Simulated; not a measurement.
# Te2Mo: the cost of one run

Method: DFT PBE+D3(BJ), scalar-relativistic, plane waves, PAW.

5 further runs of the same task are left out: 1 that didn't finish, 4 set aside as unsound or not needed.

**1. The system as given**

The structure is trigonal, space group P-3m1 (No. 164). Conventional cell: a = 3.445 Å, b = 3.445 Å, c = 32.000 Å, α = 90.00°, β = 90.00°, γ = 120.00°. Mo (site symmetry -3m) has 6 Te at 2.74 Å as nearest neighbours. Te (site symmetry 3m) is surrounded by 3 Mo at 2.74 Å.

Structure file:

```cif
data_structure
_symmetry_space_group_name_H-M 'P-3m1'
_symmetry_Int_Tables_number 164
_cell_length_a 3.4449
_cell_length_b 3.4449
_cell_length_c 32.0000
_cell_angle_alpha 90.000
_cell_angle_beta 90.000
_cell_angle_gamma 120.000
_cell_volume 328.87
loop_
_atom_site_label
_atom_site_type_symbol
_atom_site_symmetry_multiplicity
_atom_site_Wyckoff_symbol
_atom_site_fract_x
_atom_site_fract_y
_atom_site_fract_z
_atom_site_occupancy
Mo1 Mo 1 b 0.00000 0.00000 0.50000 1
Te1 Te 2 d 0.33333 0.66667 0.55867 1
```

This is the layer as relaxed in an earlier run (-18917.4227 eV a cell), work function 4.18 eV.

**2. Electric field, +0.10 V/Å**

The sheet is isolated along c: the input cuts the Coulomb interaction between periodic copies.

Input file input.yaml:

```yaml
crystal:
  lattice:
    - [3.444877959, 0.0, 0.0]
    - [-1.7224389795, 2.9833518255, 0.0]
    - [0.0, 0.0, 32.0]
  atoms:
    - { symbol: Mo, position: [0.0, 0.0, 0.5] }
    - { symbol: Te, position: [0.3333333333, 0.6666666667, 0.5586699583] }
    - { symbol: Te, position: [0.6666666667, 0.3333333333, 0.4413300417] }
  periodic: [true, true, false]
basis:
  ecutwfc: 420
kpoints:
  mp_grid: { grid: [12, 12, 1] }
  band_path:
    path:
      - [0, 0, 0]
      - [0.5, 0, 0]
      - [0.3333333333333, 0.3333333333333, 0]
      - [0, 0, 0]
    npoints: 8
hamiltonian:
  xc: pbe
  dispersion: d3bj
scf:
  occupations: { method: gaussian, width: 0.1 }
output:
  forces: true
  stress: true
  eigenvalues: true
  write_density: true
  write_potential: true
  elf: true
  volumetric_format: npy
efield:
  axis: 3
  amplitude: 0.1
```

On the command line:

```sh
> dft run input.yaml --threads 1 --pin off --max-ram 2560MiB --backend cpu --events-out ev --progress --plain --runs-dir out
```

**Question.** How long does this run take on 1 thread of Intel Xeon at 2.70GHz, shared host, and how much memory does it need?

About 28 s, with a peak of 0.55 GiB.
